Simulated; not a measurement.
# C2H5BSi: molecular dynamics

Aim: follow the molecule's vibrations and see whether its bonds hold. The start is relaxed first. Runs: 250 steps of 1 fs at constant energy (fourth-order Milne integrator), with velocities drawn for 300 K; 250 steps of 0.5 fs under a Nosé-Hoover thermostat at 100 K. SMILES of the start: BC=[Si]=C.

Program: an electronic-structure code. Level of theory: RKS r2SCAN/STO-3G. These are calculated values, not measurements.

**1. Starting point**

Bond lengths: B1–C2 1.503 Å, C2–Si3 1.781 Å, Si3–C4 1.755 Å, B1–H5 1.175 Å, B1–H6 1.180 Å, C2–H7 1.089 Å, C4–H8 1.081 Å, C4–H9 1.081 Å. Angles: B1–C2–Si3 124.3°, B1–C2–H7 120.4°, Si3–C2–H7 115.3°, C2–B1–H5 120.0°, C2–B1–H6 120.6°, H5–B1–H6 119.4°, C2–Si3–C4 175.7°, Si3–C4–H8 120.4°, Si3–C4–H9 120.1°, H8–C4–H9 114.8°.

Structure file:

```xyz
9

B    -0.2629    1.8171   -1.0168
C     0.3544    0.4471   -1.0253
Si    0.1835   -0.7378    0.2932
C    -0.1130   -1.9178    1.5585
H    -0.1179    2.5326   -1.9378
H    -0.8900    2.1882   -0.0880
H     0.9213    0.1024   -1.8893
H    -0.5604   -1.6147    2.4942
H     0.4851   -2.8172    1.6114
```

**2. Relaxing the start**

The input, input.yaml:

```yaml
crystal:
  periodic: [false, false, false]
  atoms:
    - { symbol: B, position_ang: [-0.26294, 1.81712, -1.01678] }
    - { symbol: C, position_ang: [0.35441, 0.44715, -1.02532] }
    - { symbol: Si, position_ang: [0.18348, -0.73782, 0.29323] }
    - { symbol: C, position_ang: [-0.11296, -1.91781, 1.55848] }
    - { symbol: H, position_ang: [-0.11793, 2.53259, -1.93782] }
    - { symbol: H, position_ang: [-0.89004, 2.18816, -0.08801] }
    - { symbol: H, position_ang: [0.92127, 0.10245, -1.88933] }
    - { symbol: H, position_ang: [-0.56044, -1.61466, 2.49418] }
    - { symbol: H, position_ang: [0.48514, -2.81719, 1.61137] }
basis:
  gaussian: { orbitals: STO-3G }
hamiltonian:
  xc: r2scan
relax:
  f_tol: 0.02
  max_steps: 40
output:
  orbitals: {}
```

The run is started by

```
dft run input.yaml --threads 1 --pin off --max-ram 2048MiB --backend cpu --events-out ev --progress --plain --runs-dir out
```

Standard output, shortened:

```text
Warning: RAYON_NUM_THREADS=1 ignored (pool sized by the plan → 1); use --threads N
[...]
Functional definition: r2SCAN
[...]
403 factors; integrals over basis functions are off by at most 1.0e-5 eV
[...]
mean field -10576.06654935 eV, -388.6632769731 hartree, gradient 3.0e-5 eV, S^2 0.000000; 1 other end points of the search recorded, 0 dependent functions left out
[...]
reference -10576.06655578 eV, -388.6632772095 hartree; 18, 18 occupied and 11, 11 virtual orbitals, 403 factors
relax step   1: F+E_penalty+E_count = -10576.06654935 eV  Δ(F+E_penalty+E_count) = +0.000e0 eV  max|allowed force component| = 1.810e0 eV/Å  Δτ_max = 0.0000 Å  (36 SCF iters, accepted)
[...]
relax step   3: F+E_penalty+E_count = -10576.54559253 eV  Δ(F+E_penalty+E_count) = -1.835e-1 eV  max|allowed force component| = 1.459e0 eV/Å  Δτ_max = 0.1978 Å  (31 SCF iters, accepted)
[...]
relax step   5: F+E_penalty+E_count = -10577.04170425 eV  Δ(F+E_penalty+E_count) = -2.374e-1 eV  max|allowed force component| = 9.015e-1 eV/Å  Δτ_max = 0.1995 Å  (27 SCF iters, accepted)
[...]
relax step   7: F+E_penalty+E_count = -10577.25024325 eV  Δ(F+E_penalty+E_count) = -5.359e-2 eV  max|allowed force component| = 2.974e-1 eV/Å  Δτ_max = 0.2000 Å  (25 SCF iters, accepted)
[...]
relax step   9: F+E_penalty+E_count = -10577.26430368 eV  Δ(F+E_penalty+E_count) = -3.944e-3 eV  max|allowed force component| = 1.594e-1 eV/Å  Δτ_max = 0.0577 Å  (27 SCF iters, accepted)
[...]
relax step  10: F+E_penalty+E_count = -10577.26512073 eV  Δ(F+E_penalty+E_count) = -8.170e-4 eV  max|allowed force component| = 4.558e-1 eV/Å  Δτ_max = 0.0559 Å  (26 SCF iters, accepted)
[...]
relax step  11: F+E_penalty+E_count = -10577.27038971 eV  Δ(F+E_penalty+E_count) = -5.269e-3 eV  max|allowed force component| = 2.171e-1 eV/Å  Δτ_max = 0.0712 Å  (26 SCF iters, accepted)
[...]
403 factors; integrals over basis functions are off by at most 2.2e-5 eV
[...]
mean field -10577.27605767 eV, -388.7077255841 hartree, gradient 2.0e-5 eV, S^2 0.000000; 0 other end points of the search recorded, 0 dependent functions left out
[...]
reference -10577.27606395 eV, -388.7077258150 hartree; 18, 18 occupied and 11, 11 virtual orbitals, 403 factors
```

**3. The output, continued: start relaxed**

Output, continued, shortened:

```text
relax step  12: F+E_penalty+E_count = -10577.27605767 eV  Δ(F+E_penalty+E_count) = -5.668e-3 eV  max|allowed force component| = 1.844e-1 eV/Å  Δτ_max = 0.0322 Å  (27 SCF iters, accepted)
[...]
relax step  14: F+E_penalty+E_count = -10577.29212327 eV  Δ(F+E_penalty+E_count) = -8.061e-3 eV  max|allowed force component| = 1.529e-1 eV/Å  Δτ_max = 0.1230 Å  (27 SCF iters, accepted)
[...]
relax step  16: F+E_penalty+E_count = -10577.29528809 eV  Δ(F+E_penalty+E_count) = -3.165e-3 eV  max|allowed force component| = 4.704e-2 eV/Å  Δτ_max = 0.0132 Å  (27 SCF iters, accepted)
[...]
relax step  18: F+E_penalty+E_count = -10577.29581636 eV  Δ(F+E_penalty+E_count) = -5.283e-4 eV  max|allowed force component| = 3.513e-2 eV/Å  Δτ_max = 0.0220 Å  (27 SCF iters, accepted)
[...]
Total energy: -10577.29654693 eV, -388.7084785504 hartree
Atom 0 at    -0.099513     1.863111    -0.980645 Å, force     0.004966     0.004093     0.001521 eV/Å
Atom 1 at     0.112768     0.399974    -0.936571 Å, force    -0.003775    -0.007779    -0.007015 eV/Å
Atom 2 at    -0.070295    -0.470755     0.540389 Å, force     0.008564     0.007656    -0.000319 eV/Å
Atom 3 at     0.031533    -1.941025     1.394553 Å, force    -0.008126     0.006386    -0.004827 eV/Å
Atom 4 at     0.053108     2.460607    -1.978627 Å, force    -0.007776     0.000458     0.000999 eV/Å
Atom 5 at    -0.416965     2.457474    -0.020044 Å, force     0.002303    -0.001271    -0.003460 eV/Å
Atom 6 at     0.394921    -0.201424    -1.810882 Å, force     0.003034     0.001843     0.008536 eV/Å
Atom 7 at    -0.884100    -2.445931     1.724560 Å, force    -0.004109    -0.008714     0.001655 eV/Å
Atom 8 at     0.878534    -2.122041     2.067268 Å, force     0.004919    -0.002672     0.002910 eV/Å
Dipole moment:    -0.024705    -0.495283     0.444188 e Å
```

Run time: 42 s. Hardware: 1 thread of Arm Neoverse V2, shared host; peak memory 0.13 GiB.

The steps of the relaxation:

| step | energy from step 1 (eV) | largest force component (eV/Å) |
| --- | --- | --- |
| 1 | 0.0000 | 1.8099 |
| 2 | -0.2955 | 0.8329 |
| 3 | -0.4790 | 1.4594 |
| 4 | -0.7377 | 1.1255 |
| 5 | -0.9752 | 0.9015 |
| 6 | -1.1301 | 0.6252 |
| 7 | -1.1837 | 0.2974 |
| 8 | -1.1938 | 0.1237 |
| 9 | -1.1978 | 0.1594 |
| 10 | -1.1986 | 0.4558 |
| 11 | -1.2038 | 0.2171 |
| 12 | -1.2095 | 0.1844 |
| 13 | -1.2175 | 0.4021 |
| 14 | -1.2256 | 0.1529 |
| 15x | -1.2242 | 0.3293 |
| 16 | -1.2287 | 0.0470 |
| 17x | -1.2213 | 0.0984 |
| 18 | -1.2293 | 0.0351 |
| 19x | -1.2283 | 0.1089 |
| 20 | -1.2300 | 0.0087 |

Step 1 is the start. 3 steps were tried and not accepted (marked x).

After: Bond lengths: B1–C2 1.479 Å, C2–Si3 1.724 Å, Si3–C4 1.703 Å, B1–H5 1.173 Å, B1–H6 1.173 Å, C2–H7 1.098 Å, C4–H8 1.096 Å, C4–H9 1.097 Å. Angles: B1–C2–Si3 120.7°, B1–C2–H7 123.7°, Si3–C2–H7 115.6°, C2–B1–H5 120.7°, C2–B1–H6 121.0°, H5–B1–H6 118.3°, C2–Si3–C4 149.2°, Si3–C4–H8 119.9°, Si3–C4–H9 119.8°, H8–C4–H9 112.6°.

**4. Run 1**

250 steps of 1 fs at constant energy (fourth-order milne integrator), with velocities drawn for 300 K, from the relaxed start.

The input, input.yaml:

```yaml
crystal:
  periodic: [false, false, false]
  atoms:
    - { symbol: B, position_ang: [-0.099513, 1.863111, -0.980645] }
    - { symbol: C, position_ang: [0.112768, 0.399974, -0.936571] }
    - { symbol: Si, position_ang: [-0.070295, -0.470755, 0.540389] }
    - { symbol: C, position_ang: [0.031533, -1.941025, 1.394553] }
    - { symbol: H, position_ang: [0.053108, 2.460607, -1.978627] }
    - { symbol: H, position_ang: [-0.416965, 2.457474, -0.020044] }
    - { symbol: H, position_ang: [0.394921, -0.201424, -1.810882] }
    - { symbol: H, position_ang: [-0.8841, -2.445931, 1.72456] }
    - { symbol: H, position_ang: [0.878534, -2.122041, 2.067268] }
basis:
  gaussian: { orbitals: STO-3G }
hamiltonian:
  xc: r2scan
md:
  timestep: 1.0
  n_steps: 250
  ensemble: nve_milne
  temperature: 300.0
  initial_velocities: maxwell_boltzmann
  seed: 378437
```

The run is started by

```
dft run input.yaml --threads 1 --pin off --max-ram 2048MiB --backend cpu --events-out ev --progress --plain --runs-dir out
```

Standard output, shortened:

```text
Warning: RAYON_NUM_THREADS=1 ignored (pool sized by the plan → 1); use --threads N
[...]
Functional definition: r2SCAN
[...]
404 factors; integrals over basis functions are off by at most 2.7e-5 eV
[...]
mean field -10577.29653129 eV, -388.7084779757 hartree, gradient 1.6e-5 eV, S^2 0.000000; 0 other end points of the search recorded, 0 dependent functions left out
[...]
reference -10577.29653759 eV, -388.7084782073 hartree; 18, 18 occupied and 11, 11 virtual orbitals, 404 factors
md step     0: t =     0.00 fs  T =   300.0 K  F+E_penalty+E_count = -10577.29653129 eV  E_kin = 0.271446 eV  conserved = -10577.02508529 eV  (24 SCF iters)
[...]
md step    18: t =    18.00 fs  T =   187.6 K  F+E_penalty+E_count = -10577.19477575 eV  E_kin = 0.169785 eV  conserved = -10577.02499077 eV  (26 SCF iters)
[...]
md step    36: t =    36.00 fs  T =   104.9 K  F+E_penalty+E_count = -10577.12001961 eV  E_kin = 0.094873 eV  conserved = -10577.02514705 eV  (27 SCF iters)
[...]
md step    54: t =    54.00 fs  T =   156.0 K  F+E_penalty+E_count = -10577.16613963 eV  E_kin = 0.141127 eV  conserved = -10577.02501244 eV  (26 SCF iters)
[...]
md step    72: t =    72.00 fs  T =   212.2 K  F+E_penalty+E_count = -10577.21717295 eV  E_kin = 0.191980 eV  conserved = -10577.02519276 eV  (27 SCF iters)
md step    73: t =    73.00 fs  T =   214.7 K  F+E_penalty+E_count = -10577.21926216 eV  E_kin = 0.194234 eV  conserved = -10577.02502767 eV  (27 SCF iters)
md step    74: t =    74.00 fs  T =   207.4 K  F+E_penalty+E_count = -10577.21277741 eV  E_kin = 0.187703 eV  conserved = -10577.02507458 eV  (28 SCF iters)
```

**5. The log goes on: dynamics from the start**

The log, continued, shortened:

```text
md step    75: t =    75.00 fs  T =   194.4 K  F+E_penalty+E_count = -10577.20098167 eV  E_kin = 0.175884 eV  conserved = -10577.02509742 eV  (27 SCF iters)
[...]
md step    99: t =    99.00 fs  T =    65.6 K  F+E_penalty+E_count = -10577.08450053 eV  E_kin = 0.059314 eV  conserved = -10577.02518639 eV  (27 SCF iters)
[...]
md step   123: t =   123.00 fs  T =   177.3 K  F+E_penalty+E_count = -10577.18554110 eV  E_kin = 0.160466 eV  conserved = -10577.02507499 eV  (27 SCF iters)
[...]
md step   147: t =   147.00 fs  T =   193.0 K  F+E_penalty+E_count = -10577.19976206 eV  E_kin = 0.174658 eV  conserved = -10577.02510391 eV  (27 SCF iters)
[...]
md step   171: t =   171.00 fs  T =   115.0 K  F+E_penalty+E_count = -10577.12918975 eV  E_kin = 0.104021 eV  conserved = -10577.02516830 eV  (27 SCF iters)
md step   172: t =   172.00 fs  T =   109.4 K  F+E_penalty+E_count = -10577.12406602 eV  E_kin = 0.098989 eV  conserved = -10577.02507723 eV  (25 SCF iters)
```

**6. The output, continued: dynamics from the start**

The log, continued, shortened:

```text
md step   173: t =   173.00 fs  T =   112.3 K  F+E_penalty+E_count = -10577.12678583 eV  E_kin = 0.101626 eV  conserved = -10577.02515953 eV  (27 SCF iters)
[...]
md step   192: t =   192.00 fs  T =    67.9 K  F+E_penalty+E_count = -10577.08654329 eV  E_kin = 0.061416 eV  conserved = -10577.02512710 eV  (28 SCF iters)
[...]
md step   211: t =   211.00 fs  T =   119.1 K  F+E_penalty+E_count = -10577.13283995 eV  E_kin = 0.107796 eV  conserved = -10577.02504375 eV  (28 SCF iters)
[...]
md step   230: t =   230.00 fs  T =   198.0 K  F+E_penalty+E_count = -10577.20426350 eV  E_kin = 0.179199 eV  conserved = -10577.02506448 eV  (27 SCF iters)
[...]
md step   249: t =   249.00 fs  T =   140.5 K  F+E_penalty+E_count = -10577.15232492 eV  E_kin = 0.127171 eV  conserved = -10577.02515405 eV  (28 SCF iters)
[...]
Total energy: -10577.14244439 eV, -388.7028153866 hartree
Atom 0 at    -0.119203     1.863388    -0.935562 Å, force    -0.904790    -0.232349    -1.121357 eV/Å
Atom 1 at     0.151782     0.402203    -0.979565 Å, force    -0.246147    -0.068576     1.361015 eV/Å
Atom 2 at    -0.037900    -0.486798     0.531057 Å, force    -0.096695     1.164428    -1.581003 eV/Å
Atom 3 at    -0.025186    -1.911199     1.414046 Å, force    -0.062095    -0.722470     0.455232 eV/Å
Atom 4 at    -0.183945     2.483363    -1.940336 Å, force     0.401090    -0.161330     0.136120 eV/Å
Atom 5 at    -0.529274     2.433761    -0.006052 Å, force     0.402144    -0.097138     0.559736 eV/Å
Atom 6 at     0.332813    -0.199903    -1.881472 Å, force     0.200983     0.116438     0.105185 eV/Å
Atom 7 at    -0.902831    -2.437032     1.802745 Å, force    -0.219185     0.201207    -0.175928 eV/Å
Atom 8 at     0.828268    -2.069423     2.063936 Å, force     0.524694    -0.200209     0.260999 eV/Å
Dipole moment:     0.033122    -0.504406     0.446521 e Å
```

Wall time 7.6 min (1 thread of Arm Neoverse V2, shared host); peak memory 0.099 GiB.

**7. The trajectory**

The trajectory, every 18 steps (energies from step 0):

| time (fs) | T (K) | potential energy change (meV/atom) | total energy change (meV/atom) |
| --- | --- | --- | --- |
| 0.0 | 300 | 0.0 | 0.00 |
| 18.0 | 188 | 11.3 | 0.01 |
| 36.0 | 105 | 19.6 | -0.01 |
| 54.0 | 156 | 14.5 | 0.01 |
| 72.0 | 212 | 8.8 | -0.01 |
| 90.0 | 228 | 7.3 | 0.00 |
| 108.0 | 194 | 10.6 | -0.02 |
| 126.0 | 174 | 12.7 | 0.01 |
| 144.0 | 174 | 12.7 | -0.01 |
| 162.0 | 158 | 14.3 | 0.00 |
| 180.0 | 175 | 12.5 | -0.02 |
| 198.0 | 211 | 8.9 | -0.01 |
| 216.0 | 224 | 7.6 | -0.01 |
| 234.0 | 177 | 12.4 | 0.01 |
| 250.0 | 130 | 17.1 | 0.00 |

time (fs), T (K) and a bar:
```
      0.0        300 ##############################
     11.0        143 ##########
     22.0        132 ########
     33.0        193 ################
     43.0        184 ###############
     54.0        156 ###########
     65.0        101 ####
     76.0        176 ##############
     87.0        174 ##############
     98.0         66 
    109.0        187 ###############
    120.0        122 #######
    130.0        143 ##########
    141.0        122 #######
    152.0        121 #######
    163.0        166 #############
    174.0        116 ######
    185.0        179 ##############
    196.0        143 ##########
    207.0         70 
    217.0        225 ####################
    228.0        151 ###########
    239.0        117 #######
    250.0        130 ########
```

Maxima of the velocity power spectrum (cm⁻¹, relative height; resolution about 270 cm⁻¹): 1100 (100), 1570 (30), 3070 (8).

**8. Frames from the trajectory**

Positions (Å) and forces (eV/Å):

```xyz
9
time_fs=31.0 T=199 dE=0.0914
B    -0.100    1.853   -1.006   -0.396    0.613    0.810
C     0.146    0.397   -0.928   -0.251   -0.113   -0.182
Si   -0.076   -0.445    0.558   -0.320   -0.881    0.573
C     0.021   -1.985    1.367   -0.011    1.001   -0.547
H    -0.036    2.484   -1.992    0.083   -0.212   -0.170
H    -0.425    2.464   -0.025    0.336   -0.423   -0.521
H     0.299   -0.262   -1.792    0.269    0.118   -0.109
H    -0.839   -2.521    1.794   -0.072    0.234   -0.121
H     0.902   -2.064    2.005    0.361   -0.336    0.268
9
time_fs=62.0 T=149 dE=0.1367
B    -0.092    1.865   -1.028   -0.472   -0.550    1.062
C     0.104    0.392   -0.899   -0.109    0.533   -1.056
Si   -0.059   -0.443    0.567   -0.614   -1.114    1.368
C     0.015   -1.972    1.354    0.464    0.521   -0.517
H     0.092    2.413   -2.038   -0.021    0.239   -0.195
H    -0.503    2.441   -0.063    0.473    0.021   -0.674
H     0.286   -0.290   -1.738    0.408    0.212   -0.194
H    -0.834   -2.616    1.600   -0.266    0.321    0.076
H     0.868   -2.130    2.019    0.137   -0.184    0.129
9
time_fs=94.0 T=161 dE=0.1260
B    -0.087    1.847   -1.036   -0.992    0.973    0.997
C     0.091    0.411   -0.891    0.308   -0.799   -1.105
Si   -0.051   -0.444    0.569   -0.413   -1.004    1.497
C     0.016   -1.973    1.352    0.624    0.120   -0.054
H     0.019    2.425   -2.029    0.250    0.086   -0.659
H    -0.488    2.479   -0.116    0.407   -0.121   -0.169
H     0.315   -0.275   -1.721    0.292    0.234   -0.155
H    -0.870   -2.592    1.548   -0.109    0.345    0.048
H     0.839   -2.196    2.064   -0.367    0.166   -0.400
9
time_fs=125.0 T=187 dE=0.1020
B    -0.107    1.857   -1.026   -0.757   -0.216    0.753
C     0.129    0.405   -0.911    0.453   -0.248   -0.982
Si   -0.057   -0.439    0.563    0.201   -1.187    1.216
C     0.014   -1.997    1.360   -0.360    0.677   -0.114
H    -0.133    2.425   -2.043    0.275    0.116   -0.147
H    -0.433    2.398   -0.034    0.155    0.402   -0.193
H     0.408   -0.228   -1.768   -0.124    0.043    0.029
H    -0.945   -2.404    1.757    0.482    0.110   -0.264
H     0.866   -2.265    2.022   -0.325    0.302   -0.297
9
time_fs=156.0 T=150 dE=0.1353
B    -0.112    1.850   -0.995   -0.908    0.265   -0.185
C     0.110    0.399   -0.923    0.835   -0.101   -0.726
Si   -0.046   -0.451    0.546    0.394   -0.883    1.191
C     0.008   -1.962    1.383   -0.917    0.220   -0.294
H    -0.186    2.427   -2.030    0.413   -0.126    0.418
H    -0.392    2.399   -0.002    0.009    0.383   -0.005
H     0.530   -0.180   -1.756   -0.394   -0.154   -0.177
H    -0.985   -2.378    1.687    0.774    0.068   -0.156
H     0.829   -2.263    2.055   -0.207    0.329   -0.066
9
time_fs=188.0 T=156 dE=0.1300
B    -0.110    1.858   -0.969   -1.022    0.549   -0.956
C     0.079    0.402   -0.932    0.825   -0.046   -0.187
Si   -0.028   -0.478    0.531    0.334    0.050    0.543
C    -0.002   -1.921    1.408   -0.182   -0.395    0.014
H    -0.083    2.452   -2.001    0.424   -0.266    0.434
H    -0.506    2.454   -0.053    0.121    0.112    0.428
H     0.544   -0.159   -1.751   -0.312   -0.102   -0.260
H    -0.990   -2.351    1.602    0.057   -0.286    0.147
H     0.779   -2.253    2.111   -0.245    0.383   -0.163
9
time_fs=219.0 T=195 dE=0.0951
B    -0.120    1.886   -0.952   -0.650   -1.347   -1.279
C     0.126    0.403   -0.960    0.094    0.556    0.676
Si   -0.035   -0.486    0.526    0.364    0.327   -0.410
C    -0.007   -1.935    1.423    0.088    0.264   -0.007
H    -0.166    2.441   -2.005    0.345    0.063    0.600
H    -0.484    2.417    0.009    0.151    0.388    0.430
H     0.419   -0.182   -1.843   -0.055    0.064   -0.009
H    -0.985   -2.321    1.711   -0.171   -0.361    0.193
H     0.784   -2.139    2.163   -0.167    0.047   -0.193
9
time_fs=250.0 T=130 dE=0.1541
B    -0.119    1.863   -0.936   -0.905   -0.232   -1.121
C     0.152    0.402   -0.980   -0.246   -0.069    1.361
Si   -0.038   -0.487    0.531   -0.097    1.164   -1.581
C    -0.025   -1.911    1.414   -0.062   -0.723    0.455
H    -0.184    2.483   -1.940    0.401   -0.161    0.136
H    -0.529    2.434   -0.006    0.402   -0.097    0.560
H     0.333   -0.200   -1.881    0.201    0.116    0.105
H    -0.903   -2.437    1.803   -0.219    0.201   -0.176
H     0.828   -2.069    2.064    0.525   -0.200    0.261
```

On run 1: The temperature starts at 300 K and averages 150 K in the second half, where it ranges from 64 to 252 K; a mean near half the start is what vibrations about a minimum give, since they share energy equally between motion and strain. The total energy strays from its start by at most 0.08 meV/atom, 0.5 % of the mean kinetic energy, so a step of 1 fs is short enough over this time. The bonding pattern survives the run.

**9. Run 2**

250 steps of 0.5 fs under a Nosé-Hoover thermostat at 100 K, starting from the last frame of an earlier run, with new velocities.

The input, input.yaml:

```yaml
crystal:
  periodic: [false, false, false]
  atoms:
    - { symbol: B, position_ang: [-0.119203, 1.863388, -0.935562] }
    - { symbol: C, position_ang: [0.151782, 0.402203, -0.979565] }
    - { symbol: Si, position_ang: [-0.0379, -0.486798, 0.531057] }
    - { symbol: C, position_ang: [-0.025186, -1.911199, 1.414046] }
    - { symbol: H, position_ang: [-0.183945, 2.483363, -1.940336] }
    - { symbol: H, position_ang: [-0.529274, 2.433761, -0.006052] }
    - { symbol: H, position_ang: [0.332813, -0.199903, -1.881472] }
    - { symbol: H, position_ang: [-0.902831, -2.437032, 1.802745] }
    - { symbol: H, position_ang: [0.828268, -2.069423, 2.063936] }
basis:
  gaussian: { orbitals: STO-3G }
hamiltonian:
  xc: r2scan
md:
  timestep: 0.5
  n_steps: 250
  ensemble: nvt_nose_hoover
  temperature: 100.0
  initial_velocities: maxwell_boltzmann
  seed: 95615
  nose_hoover: { tau: 300.0, chain_length: 1 }
```

The run is started by

```
dft run input.yaml --threads 1 --pin off --max-ram 2048MiB --backend cpu --events-out ev --progress --plain --runs-dir out
```

Standard output, shortened:

```text
Warning: RAYON_NUM_THREADS=1 ignored (pool sized by the plan → 1); use --threads N
[...]
Functional definition: r2SCAN
[...]
403 factors; integrals over basis functions are off by at most 2.9e-5 eV
[...]
mean field -10577.14243942 eV, -388.7028152040 hartree, gradient 1.8e-5 eV, S^2 0.000000; 0 other end points of the search recorded, 0 dependent functions left out
[...]
reference -10577.14244571 eV, -388.7028154353 hartree; 18, 18 occupied and 11, 11 virtual orbitals, 403 factors
md step     0: t =     0.00 fs  T =   100.0 K  F+E_penalty+E_count = -10577.14243942 eV  E_kin = 0.090482 eV  conserved = -10577.05195742 eV  (24 SCF iters)
[...]
md step    18: t =     9.00 fs  T =   135.6 K  F+E_penalty+E_count = -10577.17485007 eV  E_kin = 0.122726 eV  conserved = -10577.05204524 eV  (21 SCF iters)
[...]
md step    36: t =    18.00 fs  T =   183.7 K  F+E_penalty+E_count = -10577.21847172 eV  E_kin = 0.166221 eV  conserved = -10577.05203170 eV  (28 SCF iters)
[...]
md step    54: t =    27.00 fs  T =    81.9 K  F+E_penalty+E_count = -10577.12616082 eV  E_kin = 0.074060 eV  conserved = -10577.05162732 eV  (21 SCF iters)
[...]
md step    72: t =    36.00 fs  T =   159.7 K  F+E_penalty+E_count = -10577.19722562 eV  E_kin = 0.144456 eV  conserved = -10577.05190549 eV  (27 SCF iters)
md step    73: t =    36.50 fs  T =   144.5 K  F+E_penalty+E_count = -10577.18342809 eV  E_kin = 0.130718 eV  conserved = -10577.05181997 eV  (21 SCF iters)
md step    74: t =    37.00 fs  T =   131.3 K  F+E_penalty+E_count = -10577.17151399 eV  E_kin = 0.118796 eV  conserved = -10577.05180415 eV  (22 SCF iters)
```

(Continued in part 2 of 2.)
